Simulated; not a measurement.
# DyTe2As3: a trial structure relaxed, part 2 of 4

Aim: relax a trial structure of DyTe2As3 and see where it ends.

DFT PBE, scalar-relativistic, plane waves, PAW; 4f electrons in the core of a trivalent norm-conserving potential. Earlier steps stand in the parts before.

### 3 Coarse relaxation

input.yaml reads:

```yaml
crystal:
  lattice:
    - [3.20265721, 1.849055, 4.77566012]
    - [-3.20265721, 1.849055, 4.77566012]
    - [0.0, -3.69811001, 4.77566012]
  atoms:
    - { symbol: Dy, position: [0.0, 0.0, 0.0] }
    - { symbol: Te, position: [0.62707001, 0.62707001, 0.62707001] }
    - { symbol: Te, position: [0.37292999, 0.37292999, 0.37292999] }
    - { symbol: As, position: [0.0, 0.5, 0.0] }
    - { symbol: As, position: [0.5, 0.0, 0.0] }
    - { symbol: As, position: [0.0, 0.0, 0.5] }
basis:
  ecutwfc: 630
kpoints:
  mp_grid: { grid: [3, 3, 3] }
hamiltonian:
  xc: pbe
  pseudopotentials:
    kind: paw
    paw: { Dy: "pseudopotentials/pbe/nc/lanthanide_3plus/Dy.nc.paw" }
scf:
  occupations: { method: gaussian, width: 0.1 }
  lower_state_search: "off"
output:
  forces: true
  stress: true
  eigenvalues: true
relax:
  adjacent_minimum: "off"
  f_tol: 0.04
  max_steps: 70
  cell: { stress_tol: 0.4 }
```

Launch:

```sh
$ dft run input.yaml --threads 1 --pin off --max-ram 2560MiB --backend cpu --events-out ev --progress --plain --runs-dir out
```

The log of the run:

```text
Warning: RAYON_NUM_THREADS=1 ignored (pool sized by the plan → 1); use --threads N
Dy: read from a norm-conserving record beside PAW files; such a site has no one-centre terms, and under a hybrid no exact exchange with its core (scaled_semilocal), whatever hamiltonian.pseudopotentials.frozen_core_exchange says
Engine: dft, aarch64-unknown-linux-gnu
Pseudopotentials: kind: paw
Pseudopotential: Dy, nc, valence charge 11, recommended cutoff 625.861884 eV (normal), <dir>
Pseudopotential: Te, paw, valence charge 16, recommended cutoff 420 eV (normal), Te.paw
Pseudopotential: As, paw, valence charge 15, recommended cutoff 420 eV (normal), As.paw
Functional definition: PBE
  parameter kappa = 0.804
  parameter beta = 0.06672455060314922
  exchange = pbe_x(kappa = kappa, mu = beta*pi^2/3)
  correlation = pbe_c(beta = beta)
Crystal: 6 atoms, lattice volume = 169.686 Å³
Basis set: ecut = 630 eV, 6031 PW (Γ), exchange–correlation on 100×100×100 points (8 copies of the dense FFT grid, shifted against one another)
Bands: 53, of which v1, the nominal top of the filled ones, is band 44 counted from 1 (43 counted from 0)
Symmetry: 12 space group operations
Space group: R-3m (ITA 166), of the structure as read, at distance tolerance 5.5e-5 Å
k-points: 6 of 27
Non-local potential: Dy, projectors of the file, l = 0: 2, l = 1: 2, l = 2: 2, l = 3: 1
Non-local potential: Te, projectors of the file, l = 0: 2, l = 1: 2, l = 2: 2, l = 3: 2
Non-local potential: As, projectors of the file, l = 0: 2, l = 1: 2, l = 2: 3, l = 3: 1
PAW form: soft (Blöchl's): semilocal exchange-correlation on the pseudo side does not see the compensation charge
PAW one-centre angular grid: Te, 590 points (default); XC on 64 Gauss nodes
PAW one-centre angular grid: As, 590 points (default); XC on 64 Gauss nodes
Initial density: superposition of atomic densities (chi_scale 0.1, normalization cell, long waves kept (reshape's long-wave potential 0.00 eV rms))
Initial wavefunctions: pseudopotential atomic-orbital guess
Functional: x = pbe(κ = 0.804, μ = 0.2195149727645171), c = pbe(β = 0.06672455060314922)
SCF iter   1: F=—  HF=-29711.278863 eV  |F-HF|=—  |Δ(HF+E_count)|=         —  Δρ=3.80e-2  dr2=8.43e0  ethr=3.10e-3  ⟨swp⟩=7.5  Hψ=1247  notcnv=0
preconditioner: auto → Kerker (q_TF=auto, 2.445 Å⁻¹)  [metal: Δε(μ)=0.082 eV  Ē_g=6.500 eV  σ=0.100 eV  W_gap=0.41  n_scr=50 (ndim 8)  ℏωp=15.6 eV  f_vac=0.000  D(μ)=6.24/eV (n_scr^D=56)]
SCF iter   2: F=—  HF=-29709.923552 eV  |F-HF|=—  |Δ(HF+E_count)|=    1.36e0  Δρ=1.97e-2  dr2=2.09e0  ethr=3.10e-3  ⟨swp⟩=4.0  Hψ=494  notcnv=0  defer=8
preconditioner: auto → Resta (q_TF=auto, 2.445 Å⁻¹)  ε∞=6.3  [insulator: Δε(μ)=0.118 eV  Ē_g=6.788 eV  σ=0.100 eV  W_gap=0.52  n_scr=50 (ndim 8)  ℏωp=15.6 eV  f_vac=0.000  D(μ)=5.81/eV (n_scr^D=56)  ε∞_Penn≈6.3]
SCF iter   3: F=—  HF=-29709.419754 eV  |F-HF|=—  |Δ(HF+E_count)|=   5.04e-1  Δρ=4.03e-3  dr2=8.02e-2  ethr=2.38e-3  ⟨swp⟩=4.2  Hψ=551  notcnv=0  defer=10
SCF iter   4: F=—  HF=-29709.389450 eV  |F-HF|=—  |Δ(HF+E_count)|=   3.03e-2  Δρ=1.63e-3  dr2=8.79e-3  ethr=9.11e-5  ⟨swp⟩=2.8  Hψ=596  notcnv=0  defer=12
SCF iter   5: F=—  HF=-29709.387365 eV  |F-HF|=—  |Δ(HF+E_count)|=   2.09e-3  Δρ=9.05e-4  dr2=1.46e-3  ethr=9.99e-6  ⟨swp⟩=2.8  Hψ=539  notcnv=0  defer=12
SCF iter   6: F=—  HF=-29709.387346 eV  |F-HF|=—  |Δ(HF+E_count)|=   1.89e-5  Δρ=1.16e-4  dr2=2.36e-5  ethr=1.66e-6  ⟨swp⟩=2.5  Hψ=426  notcnv=0  defer=12
SCF iter   7: F=—  HF=-29709.387317 eV  |F-HF|=—  |Δ(HF+E_count)|=   2.93e-5  Δρ=3.13e-5  dr2=2.10e-6  ethr=2.68e-8  ⟨swp⟩=3.7  Hψ=637  notcnv=0  defer=12
SCF iter   8: F=—  HF=-29709.387317 eV  |F-HF|=—  |Δ(HF+E_count)|=   5.03e-7  Δρ=7.37e-6  dr2=1.01e-7  ethr=2.38e-9  ⟨swp⟩=2.8  Hψ=589  notcnv=0  defer=12
SCF iter   9: F=-29709.387317 eV  HF=-29709.387317 eV  |F-HF|=3.48e-9  |Δ(HF+E_count)|=   1.73e-8  Δρ=2.36e-6  dr2=1.17e-8  ethr=1.14e-10  ⟨swp⟩=16.3  Hψ=1550  notcnv=0
SCF 1 converged in 9 iterations: F = -29709.387317 eV  dr2 = 1.17e-8
relax step   1: F+E_penalty+E_count = -29709.38731722 eV  Δ(F+E_penalty+E_count) = +0.000e0 eV  max|allowed force component| = 2.451e-1 eV/Å  Δτ_max = 0.0000 Å  P = -7.479 GPa  Ω = 169.686 Å³  (9 SCF iters, dr2 threshold 1.00e-7 eV, accepted)
Crystal: 6 atoms, lattice volume = 146.112 Å³
Basis set: ecut = 630 eV, 5281 PW (Γ), exchange–correlation on 100×100×100 points (8 copies of the dense FFT grid, shifted against one another)
Initial density: handed on by an earlier stage of this run
Initial wavefunctions: those handed on with the density
iter 1 solved again at ethr=8.13e-4 eV; its pass at ethr=3.10e-3 eV (dr2=7.16e-1 eV) is discarded
SCF iter   1: F=—  HF=-29710.265331 eV  |F-HF|=—  |Δ(HF+E_count)|=         —  Δρ=1.03e-2  dr2=7.06e-1  ethr=8.13e-4  ⟨swp⟩=2.0  Hψ=1801  notcnv=0
preconditioner: auto → Kerker (q_TF=auto, 2.507 Å⁻¹)  [metal: Δε(μ)=0.058 eV  Ē_g=7.560 eV  σ=0.100 eV  W_gap=0.31  n_scr=44 (ndim 8)  ℏωp=16.8 eV  f_vac=0.000  D(μ)=10.52/eV (n_scr^D=118)]
SCF iter   2: F=—  HF=-29710.156889 eV  |F-HF|=—  |Δ(HF+E_count)|=   1.08e-1  Δρ=5.65e-3  dr2=2.20e-1  ethr=8.02e-4  ⟨swp⟩=3.2  Hψ=448  notcnv=0
SCF iter   3: F=—  HF=-29710.104043 eV  |F-HF|=—  |Δ(HF+E_count)|=   5.28e-2  Δρ=1.33e-3  dr2=5.91e-3  ethr=2.50e-4  ⟨swp⟩=3.0  Hψ=517  notcnv=0
SCF iter   4: F=—  HF=-29710.102317 eV  |F-HF|=—  |Δ(HF+E_count)|=   1.73e-3  Δρ=6.74e-4  dr2=1.07e-3  ethr=6.71e-6  ⟨swp⟩=2.7  Hψ=542  notcnv=0
SCF iter   5: F=—  HF=-29710.102128 eV  |F-HF|=—  |Δ(HF+E_count)|=   1.89e-4  Δρ=2.21e-4  dr2=9.04e-5  ethr=1.22e-6  ⟨swp⟩=2.8  Hψ=538  notcnv=0
SCF iter   6: F=—  HF=-29710.102089 eV  |F-HF|=—  |Δ(HF+E_count)|=   3.90e-5  Δρ=8.09e-5  dr2=1.11e-5  ethr=1.03e-7  ⟨swp⟩=3.0  Hψ=564  notcnv=0
SCF iter   7: F=—  HF=-29710.102090 eV  |F-HF|=—  |Δ(HF+E_count)|=   6.57e-7  Δρ=1.90e-5  dr2=1.20e-6  ethr=1.26e-8  ⟨swp⟩=2.7  Hψ=538  notcnv=0
SCF iter   8: F=-29710.102090 eV  HF=-29710.102090 eV  |F-HF|=3.00e-8  |Δ(HF+E_count)|=   1.21e-7  Δρ=5.36e-6  dr2=7.83e-8  ethr=6.82e-10  ⟨swp⟩=9.7  Hψ=1389  notcnv=0
SCF 2 converged in 8 iterations: F = -29710.102090 eV  dr2 = 7.83e-8
relax step   2: F+E_penalty+E_count = -29710.10208964 eV  Δ(F+E_penalty+E_count) = -7.148e-1 eV  max|allowed force component| = 1.369e-1 eV/Å  Δτ_max = 0.0476 Å  P = -1.103 GPa  Ω = 146.112 Å³  energy of the carried Pulay correction = +3.276e-3 eV  (8 SCF iters, dr2 threshold 6.00e-7 eV, accepted)
Crystal: 6 atoms, lattice volume = 141.513 Å³
Basis set: ecut = 630 eV, 5059 PW (Γ), exchange–correlation on 100×100×100 points (8 copies of the dense FFT grid, shifted against one another)
iter 1 solved again at ethr=3.41e-5 eV; its pass at ethr=3.10e-3 eV (dr2=3.00e-2 eV) is discarded
SCF iter   1: F=—  HF=-29710.186866 eV  |F-HF|=—  |Δ(HF+E_count)|=         —  Δρ=2.85e-3  dr2=2.86e-2  ethr=3.41e-5  ⟨swp⟩=2.2  Hψ=1641  notcnv=0
preconditioner: auto → Kerker (q_TF=auto, 2.521 Å⁻¹)  [metal: Δε(μ)=0.031 eV  Ē_g=7.839 eV  σ=0.100 eV  W_gap=0.18  n_scr=44 (ndim 8)  ℏωp=17.1 eV  f_vac=0.000  D(μ)=10.03/eV (n_scr^D=112)]
SCF iter   2: F=—  HF=-29710.182229 eV  |F-HF|=—  |Δ(HF+E_count)|=   4.64e-3  Δρ=1.77e-3  dr2=1.17e-2  ethr=3.24e-5  ⟨swp⟩=1.7  Hψ=322  notcnv=0
SCF iter   3: F=—  HF=-29710.179071 eV  |F-HF|=—  |Δ(HF+E_count)|=   3.16e-3  Δρ=3.38e-4  dr2=2.51e-4  ethr=1.33e-5  ⟨swp⟩=2.3  Hψ=431  notcnv=0
SCF iter   4: F=—  HF=-29710.178968 eV  |F-HF|=—  |Δ(HF+E_count)|=   1.03e-4  Δρ=1.95e-4  dr2=8.53e-5  ethr=2.85e-7  ⟨swp⟩=2.8  Hψ=570  notcnv=0
SCF iter   5: F=—  HF=-29710.178956 eV  |F-HF|=—  |Δ(HF+E_count)|=   1.23e-5  Δρ=5.40e-5  dr2=7.64e-6  ethr=9.70e-8  ⟨swp⟩=2.0  Hψ=538  notcnv=0
SCF iter   6: F=—  HF=-29710.178956 eV  |F-HF|=—  |Δ(HF+E_count)|=   4.87e-7  Δρ=1.79e-5  dr2=7.36e-7  ethr=8.68e-9  ⟨swp⟩=4.0  Hψ=696  notcnv=0
SCF iter   7: F=-29710.178955 eV  HF=-29710.178955 eV  |F-HF|=4.15e-8  |Δ(HF+E_count)|=   8.44e-8  Δρ=6.16e-6  dr2=1.05e-7  ethr=6.82e-10  ⟨swp⟩=8.0  Hψ=1288  notcnv=0
SCF 3 converged in 7 iterations: F = -29710.178955 eV  dr2 = 1.05e-7
relax step   3: F+E_penalty+E_count = -29710.17895541 eV  Δ(F+E_penalty+E_count) = -7.687e-2 eV  max|allowed force component| = 9.781e-2 eV/Å  Δτ_max = 0.0505 Å  P = +0.711 GPa  Ω = 141.513 Å³  energy of the carried Pulay correction = +3.973e-3 eV  (7 SCF iters, dr2 threshold 6.00e-7 eV, accepted)
[... 12 lines left out ...]
relax step   4: F+E_penalty+E_count = -29710.32411173 eV  Δ(F+E_penalty+E_count) = -1.452e-1 eV  max|allowed force component| = 3.509e-2 eV/Å  Δτ_max = 0.1138 Å  P = +2.395 GPa  Ω = 138.494 Å³  energy of the carried Pulay correction = +4.442e-3 eV  (7 SCF iters, dr2 threshold 6.00e-7 eV, accepted)
[... 13 lines left out ...]
relax step   5: F+E_penalty+E_count = -29710.56991788 eV  Δ(F+E_penalty+E_count) = -2.458e-1 eV  max|allowed force component| = 2.012e-1 eV/Å  Δτ_max = 0.0536 Å  P = +1.153 GPa  Ω = 140.792 Å³  energy of the carried Pulay correction = +4.084e-3 eV  (8 SCF iters, dr2 threshold 6.00e-7 eV, accepted)
[... 12 lines left out ...]
relax step   6: F+E_penalty+E_count = -29710.81853409 eV  Δ(F+E_penalty+E_count) = -2.486e-1 eV  max|allowed force component| = 2.259e-2 eV/Å  Δτ_max = 0.0740 Å  P = +1.525 GPa  Ω = 140.726 Å³  energy of the carried Pulay correction = +4.095e-3 eV  (7 SCF iters, dr2 threshold 6.00e-7 eV, accepted)
[... 13 lines left out ...]
relax step   7: F+E_penalty+E_count = -29710.84083118 eV  Δ(F+E_penalty+E_count) = -2.230e-2 eV  max|allowed force component| = 1.402e-1 eV/Å  Δτ_max = 0.0033 Å  P = -1.569 GPa  Ω = 148.173 Å³  energy of the carried Pulay correction = +2.970e-3 eV  (8 SCF iters, dr2 threshold 6.00e-7 eV, accepted)
[... 11 lines left out ...]
relax step   8: F+E_penalty+E_count = -29710.20518815 eV  Δ(F+E_penalty+E_count) = +6.356e-1 eV  max|allowed force component| = 3.911e-1 eV/Å  Δτ_max = 0.1838 Å  P = +8.272 GPa  Ω = 136.940 Å³  energy of the carried Pulay correction = +4.687e-3 eV  (6 SCF iters, dr2 threshold 6.00e-7 eV, rejected (line search))
[... 13 lines left out ...]
relax step   9: F+E_penalty+E_count = -29710.86441415 eV  Δ(F+E_penalty+E_count) = -2.358e-2 eV  max|allowed force component| = 9.586e-3 eV/Å  Δτ_max = 0.0327 Å  P = +0.023 GPa  Ω = 144.816 Å³  energy of the carried Pulay correction = +3.471e-3 eV  (8 SCF iters, accepted)
Basis set: ecut = 630 eV, 5207 PW (Γ), exchange–correlation on 108×108×108 points (8 copies of the dense FFT grid, shifted against one another)
Initial wavefunctions: pseudopotential atomic-orbital guess (no wavefunctions were taken with the density)
iter 1 solved again at ethr=1.40e-7 eV; its pass at ethr=3.10e-3 eV (dr2=1.23e-4 eV) is discarded
SCF iter   1: F=—  HF=-29710.871591 eV  |F-HF|=—  |Δ(HF+E_count)|=         —  Δρ=4.15e-4  dr2=2.03e-5  ethr=1.40e-7  ⟨swp⟩=6.0  Hψ=2217  notcnv=0
preconditioner: auto → Resta (q_TF=auto, 2.511 Å⁻¹)  ε∞=5.3  [insulator: Δε(μ)=0.170 eV  Ē_g=8.173 eV  σ=0.100 eV  W_gap=0.64  n_scr=34 (ndim 8)  ℏωp=16.9 eV  f_vac=0.008  D(μ)=4.57/eV (n_scr^D=34)  ε∞_Penn≈5.3]
SCF iter   2: F=—  HF=-29710.871733 eV  |F-HF|=—  |Δ(HF+E_count)|=   1.42e-4  Δρ=2.17e-4  dr2=5.51e-6  ethr=2.31e-8  ⟨swp⟩=2.0  Hψ=578  notcnv=0
SCF iter   3: F=—  HF=-29710.871743 eV  |F-HF|=—  |Δ(HF+E_count)|=   1.05e-5  Δρ=3.69e-6  dr2=7.85e-9  ethr=6.26e-9  ⟨swp⟩=2.3  Hψ=574  notcnv=0
SCF iter   4: F=-29710.871743 eV  HF=-29710.871743 eV  |F-HF|=9.17e-10  |Δ(HF+E_count)|=   1.56e-9  Δρ=7.09e-7  dr2=8.22e-10  ethr=4.36e-12  ⟨swp⟩=11.3  Hψ=1792  notcnv=0
SCF 10 converged in 4 iterations: F = -29710.871743 eV  dr2 = 8.22e-10
relax step  10: F+E_penalty+E_count = -29710.87174327 eV  Δ(F+E_penalty+E_count) = -7.329e-3 eV  max|allowed force component| = 9.543e-3 eV/Å  Δτ_max = 0.0000 Å  P = +0.082 GPa  Ω = 144.816 Å³  stress off target by 1.75e-1 GPa  SCF on the basis re-selected at this cell (its energy is not comparable with the rows above)  (4 SCF iters)
basis re-selected at this cell: Δ(F+E_penalty+E_count) = -7.329e-3 eV, ΔP = +0.059 GPa vs the last step (what re-selecting the basis moved, of the pressure what is left beyond the Pulay correction that the steps carried, after the strain that the cell walked since its last selection, with what the two solves' SCF thresholds leave and, on support functions, any second-order correction that the steps lacked; it is no measure of the basis error at this ecutwfc). The dense FFT grid was sized anew with the basis: this SCF ran on 54×54×54 points, the steps before it on 50×50×50, so part of this shift can come from that change (see relax.cell in the input reference). This SCF's stress stands 1.75e-1 GPa from its target on what of the cell is left free (relax.cell.stress_tol is 4.00e-1 GPa) and its largest allowed force component is 9.54e-3 eV/Å (relax.f_tol is 4.00e-2 eV/Å): within both
SCF converged after 4 iterations
Free energy (F): -29710.871743 eV
Harris-Foulkes:  -29710.871743 eV  (|F-HF|=9.17e-10)
Internal energy: -29710.848903 eV  (E = F + TS)
E sigma→0 (E₀):  -29710.860323 eV
Entropy (-TS):   -0.022840 eV (-3.807 meV/atom)
Fermi energy:    11.272811 eV
--- Per-component energies (eV) ---
  E_band       = -1214.905516
  E_kinetic    = 956.296591
  E_local      = -7652.779617  (includes V_loc(G=0)·N_el)
  E_nonlocal   = -2609.486402
  E_hartree    = 4399.933078
  E_xc         = -785.107730
  E_vxc        = -648.368680  (∫ρ·V_xc dr)
  E_paw        = -14827.999834  (= ΣΔE_a)
  E_vpaw       = -60.433323  (= ΣTr[D̂ρ^β])
  E_aug_tail   = 0.000050  (compensation charges beyond the density's cutoff)
  E_ewald      = -9191.705038
  E_smearing   = -0.022840  (= −TS)
  E_closure    = 0.000000  (closes the sum)
  Σ components = -29710.871743   (vs F -29710.871743, Δ=0.00e0)
--- Forces (eV/Å), atoms counted from 1 ---
  atom   1  Dy     0.00000000     0.00000000    -0.00000000
  atom   2  Te     0.00000000    -0.00000000     0.00954260
  atom   3  Te     0.00000000     0.00000000    -0.00954260
  atom   4  As     0.00000000    -0.00000000    -0.00000000
  atom   5  As     0.00000000     0.00000000    -0.00000000
  atom   6  As    -0.00000000     0.00000000     0.00000000
  max |Σ_I F_I| component: 1.16e-18 eV/Å
--- Stress (GPa, compression-positive) ---
        0.035091       0.000000       0.000000
        0.000000       0.035091      -0.000000
        0.000000      -0.000000       0.174606
  P = ⅓ Tr σ = 0.0816 GPa (0.816 kbar)
--- Band table (eV; the first three rows and the last of 6) ---
  k-point 0: bands = ["-36.0311", "-25.5986", "-25.5798", "-25.5591", "-25.5591", "-25.5520", "-25.5520", "-25.4781", "-25.4781", "-25.4601", "-25.4601", "-24.7274", "-24.7165", "-24.7165", "-24.6662", "-24.6662", "-24.6416", "-24.6377", "-24.6136", "-24.6136", "-24.5926", "-24.5889", "-24.5889", "-24.5781", "-24.5673", "-24.5673", "-11.9248", "-11.8009", "-11.8009", "-2.4591", "-0.1658", "1.7979", "2.2940", "2.2940", "5.1361", "6.2365", "7.0577", "7.0577", "7.6956", "7.6956", "9.7807", "9.7807", "9.8277", "12.7105", "12.7556", "12.7556", "13.0469", "13.7848", "13.7848", "14.8568", "15.7110", "16.3821", "16.3821"]
  k-point 1: bands = ["-36.0311", "-25.5958", "-25.5852", "-25.5594", "-25.5572", "-25.5523", "-25.5515", "-25.4844", "-25.4788", "-25.4581", "-25.4538", "-24.7195", "-24.7084", "-24.6980", "-24.6786", "-24.6686", "-24.6519", "-24.6355", "-24.6184", "-24.6119", "-24.5911", "-24.5884", "-24.5881", "-24.5813", "-24.5746", "-24.5685", "-11.9253", "-11.8153", "-11.8041", "-1.7932", "-0.1329", "0.5915", "1.3924", "2.1177", "6.2140", "6.8520", "6.8898", "7.5400", "8.5184", "8.9672", "9.2342", "10.1333", "10.7100", "11.8693", "12.0373", "12.1200", "13.2479", "13.4880", "13.9242", "13.9869", "15.2094", "16.2437", "16.3693"]
  k-point 2: bands = ["-36.0310", "-25.5958", "-25.5852", "-25.5594", "-25.5572", "-25.5523", "-25.5515", "-25.4845", "-25.4788", "-25.4581", "-25.4538", "-24.7195", "-24.7084", "-24.6980", "-24.6786", "-24.6686", "-24.6519", "-24.6355", "-24.6184", "-24.6120", "-24.5911", "-24.5884", "-24.5881", "-24.5813", "-24.5746", "-24.5685", "-11.9267", "-11.8150", "-11.8046", "-1.6756", "-0.0307", "0.5625", "0.9650", "2.1186", "6.2054", "6.9713", "7.2776", "7.9436", "8.4982", "9.4438", "9.7795", "9.9178", "10.1939", "10.6843", "11.2439", "11.6848", "13.0474", "13.4479", "14.2237", "15.2264", "15.9121", "15.9446", "16.4223"]
  k-point 5: bands = ["-36.0310", "-25.5958", "-25.5853", "-25.5594", "-25.5572", "-25.5523", "-25.5515", "-25.4844", "-25.4788", "-25.4581", "-25.4538", "-24.7195", "-24.7083", "-24.6980", "-24.6786", "-24.6686", "-24.6519", "-24.6356", "-24.6184", "-24.6119", "-24.5911", "-24.5884", "-24.5882", "-24.5813", "-24.5746", "-24.5685", "-11.9281", "-11.8153", "-11.8045", "-1.3394", "-0.5916", "0.5148", "1.1686", "2.1452", "6.4520", "6.9217", "7.2426", "7.8256", "8.7796", "9.0557", "9.0839", "10.6021", "10.7411", "10.7545", "11.1952", "11.4142", "12.8273", "13.0512", "15.0847", "15.4466", "15.8667", "16.2338", "16.3496"]
--- Relaxed structure (9 steps of the walk, 8 accepted, 1 SCFs on fresh bases) ---
  F+E_penalty+E_count = -29710.87174327 eV   max|allowed force component| = 9.543e-3 eV/Å   (the final SCF, on the basis selected at the relaxed cell)
  cell:  # Å, volume = 144.8155 Å³
    - [2.7662941827497067, 1.5971206891617116, 5.462956032769676]
    - [-2.7662941827497067, 1.5971206891617116, 5.462956032769676]
    - [-4.491349497952961e-34, -3.1942413840430057, 5.46295603109753]
  atoms:
    - { symbol: Dy, position: [-4.036029536782494e-19, -4.0360295367824946e-19, -4.0360295284131576e-19] }
    - { symbol: Te, position: [0.6532814329506447, 0.6532814329506447, 0.6532814329506448] }
    - { symbol: Te, position: [0.3467185670493553, 0.3467185670493553, 0.3467185670493553] }
    - { symbol: As, position: [-2.7755575615628914e-17, 0.5000000000000001, -2.7755575615628914e-17] }
    - { symbol: As, position: [0.5000000000000001, -2.7755575615628914e-17, -2.7755575615628914e-17] }
    - { symbol: As, position: [-2.7755575615628914e-17, -2.7755575615628914e-17, 0.5000000000000001] }
```

It took 60 s on 1 thread of Arm Neoverse V2, shared host; peak memory 0.52 GiB.

The steps of the relaxation:

| step | E - E(step 1) (eV/cell) | largest force component (eV/Å) | pressure (GPa) | volume (Å³) |
| --- | --- | --- | --- | --- |
| 1 | 0.0000 | 0.2451 | -7.48 | 169.69 |
| 2 | -0.7148 | 0.1369 | -1.10 | 146.11 |
| 3 | -0.7916 | 0.0978 | 0.71 | 141.51 |
| 4 | -0.9368 | 0.0351 | 2.40 | 138.49 |
| 5 | -1.1826 | 0.2012 | 1.15 | 140.79 |
| 6 | -1.4312 | 0.0226 | 1.52 | 140.73 |
| 7 | -1.4535 | 0.1402 | -1.57 | 148.17 |
| 8 | -0.8179 | 0.3911 | 8.27 | 136.94 |
| 9 | -1.4771 | 0.0096 | 0.02 | 144.82 |
| 10 | -1.4844 | 0.0095 | 0.08 | 144.82 |

Step 1 is the start. Step 10 repeats the geometry before it on a plane-wave basis chosen anew for that cell, so its energy need not be comparable with the rows above. Step 8 was tried and not accepted.

Lengths and angles in the start's conventional setting:

|  | before | after | change |
| --- | --- | --- | --- |
| a (Å) | 6.405 | 5.533 | -13.6 % |
| b (Å) | 6.405 | 5.533 | -13.6 % |
| c (Å) | 14.327 | 16.389 | +14.4 % |
| volume (Å³/atom) | 28.28 | 24.14 | -14.7 % |
| shortest distance (Å) | 3.020 | 2.766 | -8.4 % |
| space group (0.01 Å) | R-3m | R-3m | same |

The run keeps the 12 symmetry operations of the start, so it could not have lowered the symmetry.

(Continued in part 3 of 4.)
